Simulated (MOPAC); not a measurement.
# PM3 run of CH4AlBrS (SMILES [CH3][Al]([SH])[Br])

What is the vertical ionisation energy of CH4AlBrS at PM3? 

The calculation is run with MOPAC 23.2.5.

8 further runs of the same task are left out: 8 set aside as unsound or not needed.

### Step 1. The molecule

CH4AlBrS: 8 atoms, total charge 0, spin state singlet. SMILES: `[CH3][Al]([SH])[Br]`. Geometry: optimised at PM3. This is one conformer, not always the lowest.

Bond lengths: C1–Al2 1.882 Å, Al2–S3 2.055 Å, Al2–Br4 2.319 Å, C1–H5 1.096 Å, C1–H6 1.096 Å, C1–H7 1.092 Å, S3–H8 1.303 Å. Angles: C1–Al2–S3 132.5°, C1–Al2–Br4 112.7°, S3–Al2–Br4 114.8°, Al2–C1–H5 111.0°, Al2–C1–H6 110.9°, Al2–C1–H7 112.8°, Al2–S3–H8 99.0°, H5–C1–H6 106.6°, H5–C1–H7 107.6°, H6–C1–H7 107.6°.

### Step 2. Vibrational wavenumbers at PM3

File ch4albrs.mop:

```
FORCE THERMO(200,600,200) PM3 AUX(PRECISION=6) THREADS=1
job CH4AlBrS

C     -0.129049 +1     1.107745 +1    -0.197140 +1
Al    -0.301792 +1    -0.759527 +1    -0.043596 +1
S      0.956958 +1    -2.216127 +1     0.674166 +1
Br    -2.343022 +1    -1.537212 +1    -0.823148 +1
H     -0.234456 +1     1.426962 +1    -1.240561 +1
H     -0.914630 +1     1.621808 +1     0.368944 +1
H      0.833649 +1     1.475701 +1     0.165276 +1
H      1.965971 +1    -1.464469 +1     1.014182 +1
```

Launch:

```
$ mopac ch4albrs.mop
```

ch4albrs.out:

```text
MOPAC v23.2.5
PM3 CALCULATION RESULTS
[...]
           Empirical Formula: C H4 Al S Br  =     8 atoms
      MOLECULAR POINT GROUP   :   Cs
[...]
 DIPOLE           X         Y         Z       TOTAL
 POINT-CHG.    -1.019     4.536    -0.003     4.649
 HYBRID        -1.753     0.292    -0.001     1.777
 SUM           -2.772     4.827    -0.003     5.567
          GRADIENT NORM =   0.04544
[...]
         ENERGY IS NOT MEANINGFULL. ZERO POINT ENERGY PRINTED
[...]
 FREQUENCY          -113.14         C 1 -- H 6         +34.1% (-99.9%)      0.0%
[...]
 FREQUENCY            88.95         Al2 -- S 3         +33.5% (278.6%)     10.9%
[...]
 FREQUENCY          1759.25         S 3 -- H 8         +99.9% ( 99.9%)     98.9%
[...]
 FREQUENCY          3123.87         C 1 -- H 5         +49.2% ( 72.2%)     97.5%
[...]
 FREQUENCY          3148.70         C 1 -- H 7         +55.7% ( 76.6%)     99.0%
[...]
 FREQUENCY          3242.07         C 1 -- H 7         +44.5% ( 64.1%)     98.1%
[...]
   TEMP. (K)   PARTITION FUNCTION   H.O.F.    ENTHALPY  HEAT CAPACITY ENTROPY
                                   KCAL/MOL   CAL/MOLE    CAL/K/MOL  CAL/K/MOL
 298.00  VIB.     0.1015D+03                  2900.0711    16.1581    18.9128
         ROT.     0.3723D+06                   888.2803     2.9808    28.4716
         INT.     0.3779D+08                  3788.3514    19.1389    47.3845
         TRA.     0.1865D+28                  1480.4672     4.9680    41.0219
         TOT.                      -35.445    5268.8185    24.1069    88.4064
 200.00  VIB.     0.1840D+02                  1468.9216    12.9500    13.1318
         ROT.     0.2047D+06                   596.1613     2.9808    27.2829
[...]
           FORCE CONSTANT IN CARTESIAN COORDINATES (Millidynes/A)
    ATOM   CHEMICAL       X               Y               Z
   NUMBER   SYMBOL  FORCE CONSTANT  FORCE CONSTANT  FORCE CONSTANT
      1       C        4.548446        7.422947        7.055741
      2      Al        2.385290        1.476784        0.577253
      3       S        1.088858        1.167320        0.147006
      4      Br        0.222775        0.833814        0.035486
      5       H        1.278473        1.753443        3.802262
      6       H        1.279683        1.750092        3.804403
      7       H        1.416480        4.903218        0.640544
      8       H        0.749755        1.400686        0.083696
[...]
 * JOB ENDED NORMALLY *
[...]
```

It took 0.06 s on 1 thread of Intel Xeon 6975P-C (Granite Rapids), shared host.

### Step 3. The doublet cation: the energy at PM3

File mol.mop:

```
PM3 DOUBLET 1SCF DISP CHARGE=1 AUX(PRECISION=6) THREADS=1


C     -0.129049 +1     1.107745 +1    -0.197140 +1
Al    -0.301792 +1    -0.759527 +1    -0.043596 +1
S      0.956958 +1    -2.216127 +1     0.674166 +1
Br    -2.343022 +1    -1.537212 +1    -0.823148 +1
H     -0.234456 +1     1.426962 +1    -1.240561 +1
H     -0.914630 +1     1.621808 +1     0.368944 +1
H      0.833649 +1     1.475701 +1     0.165276 +1
H      1.965971 +1    -1.464469 +1     1.014182 +1
```

Launch:

```
$ mopac mol.mop
```

mol.out, shortened:

```text
MOPAC v23.2.5
PM3 CALCULATION RESULTS
[...]
           Empirical Formula: C H4 Al S Br  =     8 atoms
      MOLECULAR POINT GROUP   :   Cs
[...]
     SCF FIELD WAS ACHIEVED
[...]
                              SUM =        202.14163 KCAL/MOL = FINAL HEAT OF FORMATION
          TOTAL ENERGY            =       -761.54977 EV
          ELECTRONIC ENERGY       =      -1812.52293 EV
          CORE-CORE REPULSION     =       1050.97316 EV
          COSMO AREA              =        139.21 SQUARE ANGSTROMS
          COSMO VOLUME            =        132.68 CUBIC ANGSTROMS
          IONIZATION POTENTIAL    =         15.312636 EV
          ALPHA SOMO LUMO (EV)    =        -15.489 -7.440
          BETA  SOMO LUMO (EV)    =        -15.313 -9.981
          NO. OF ALPHA ELECTRONS  =         12
          NO. OF BETA  ELECTRONS  =         11
          MOLECULAR WEIGHT        =        154.9881         POINT GROUP:  Cs
[...]
              NET ATOMIC CHARGES AND DIPOLE CONTRIBUTIONS
  ATOM NO.   TYPE          CHARGE      No. of ELECS.   s-Pop       p-Pop
    1          C          -0.387983        4.3880     1.19626     3.19172
    2         Al           0.801089        2.1989     0.60337     1.59554
    3          S           0.570220        5.4298     1.86910     3.56068
    4         Br          -0.303745        7.3037     1.84278     5.46096
    5          H           0.110686        0.8893     0.88931
    6          H           0.110604        0.8894     0.88940
    7          H           0.069064        0.9309     0.93094
    8          H           0.030066        0.9699     0.96993
 DIPOLE           X         Y         Z       TOTAL
 POINT-CHG.    10.169    -0.780     4.454    11.128
 HYBRID         0.674     1.715     0.078     1.844
 SUM           10.842     0.935     4.532    11.788
[...]
                    (S**2)  =    0.859850
[...]
 * JOB ENDED NORMALLY *
[...]
```

It took 0.04 s on 1 thread of Intel Xeon 6975P-C (Granite Rapids), shared host.

### Step 4. Outcome

Level: PM3.

| quantity | value |
| --- | --- |
| run 2, PM3: heat of formation | -35.4 kcal/mol |
| run 2, PM3: lowest harmonic wavenumber | 113i cm⁻¹ (imaginary) |
| run 2, PM3: highest harmonic wavenumber | 3242 cm⁻¹ |
| doublet cation: total energy | -27.98644 Eh |
| doublet cation: HOMO energy (over α and β) | -15.31 eV |
| doublet cation: LUMO energy (over α and β) | -9.98 eV |
| doublet cation: heat of formation | 202.1 kcal/mol |
| doublet cation: ⟨S²⟩ | 0.860 |
| vertical ionisation energy (to the doublet cation) | 10.303 eV |

Removing an electron at fixed nuclei costs 10.30 eV (238 kcal/mol). 1 mode is imaginary (lowest 113i cm⁻¹): a first-order saddle point. ⟨S²⟩ (doublet cation) is 0.86 where a pure doublet has 0.75: the reference is spin-contaminated.
